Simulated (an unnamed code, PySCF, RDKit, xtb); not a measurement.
**Which structure has the formula Si2CF?**

Only the formula Si2CF is given (odd number of electrons). Aim: find the structure of lowest free energy at 298.15 K, then its properties.

Plan: many cheap relaxations first (GFN2-xTB), then density-functional screening, relaxation at B3LYP/6-31G*, vibrations and a final energy. The numbers are computed, not measured.

6 further runs of the same task are left out: 1 that didn't finish, 5 set aside as unsound or not needed.

## Step 1: Possible bonding patterns

A program enumerates the bonding patterns with one Lewis structure each (two rings at most, one unusual centre or charged pair), with their diastereomers. O–O, O–halogen and N–halogen bonds and N–N–N chains are not drawn. That gives 4 candidates.

```tsv
label	SMILES	spin
c036	FC1=[Si]=[Si]1	doublet
c351	[C]#[Si][Si]F	doublet
c416	F[C]=[Si]=[Si]	doublet
c808	F[Si]=C=[Si]	doublet
```

Candidates are built by distance geometry, with a force field where one applies, in up to four conformers (letters a to d). 6 starts with atoms placed at random are added, to find patterns that the rules miss.

Q: Predict the outcome of this search (final energies at CCSD(T)/def2-SVP + MP2/def2-TZVPP - MP2/def2-SVP).

| quantity | value |
| --- | --- |
| lowest structure found | F[Si]=C=[Si], doublet, Cs |
| next finalist | [F][C]1[Si][Si]1 ‡, doublet, 27.7 kcal/mol higher in G |
| share at equilibrium, among the finalists | 100.0 % |
| harmonic wavenumbers, lowest and highest (B3LYP/6-31G*) | 88 and 1315 cm⁻¹ |
| rotational constants, same geometry | 1.32, 0.06035, 0.05771 cm⁻¹ |
| dipole moment (PBE0/def2-TZVPD) | 1.24 D |
| HOMO energy (highest over α and β) (PBE0/def2-TZVPD) | -6.98 eV |
| LUMO energy (lowest over α and β) (PBE0/def2-TZVPD) | -4.10 eV |
| lowest excitation (TD-PBE0/def2-SVPD) | 1.47 eV (f = 0.014) |
| vertical ionisation energy (to the singlet cation) | 9.01 eV |
| vertical electron affinity | 2.44 eV |
| vertical quartet less doublet | +2.23 eV |

The search ends on `F[Si]=C=[Si]`. The margin of 27.7 kcal/mol over the next finalist is beyond the usual error of the last level; it says nothing of structures that weren't ranked. GFN2-xTB, r2SCAN-D4/def2-SVP, B3LYP/6-31G*, HF/def2-SVP and MP2/def2-SVP already put its bonding pattern lowest among the structures in one piece; HF/STO-3G favours the doublet [F][C]1[Si][Si]1 ‡. The stability test raises a flag; for an open shell a flag towards a general spinor solution can be the free rotation of the spin. The search is not exhaustive (a finite list of starts, one conformer a finalist), so a lower isomer can't be ruled out.

‡ marks the bonded skeleton alone, with all bonds drawn single: no Lewis structure was assigned that passes a check against the bond lengths.

Hardware: 40 of the runs behind this (inputs of 4 atoms; 1 unconverged or failed), on one thread of AMD EPYC (Zen 3). One program was a development build of the unnamed code.
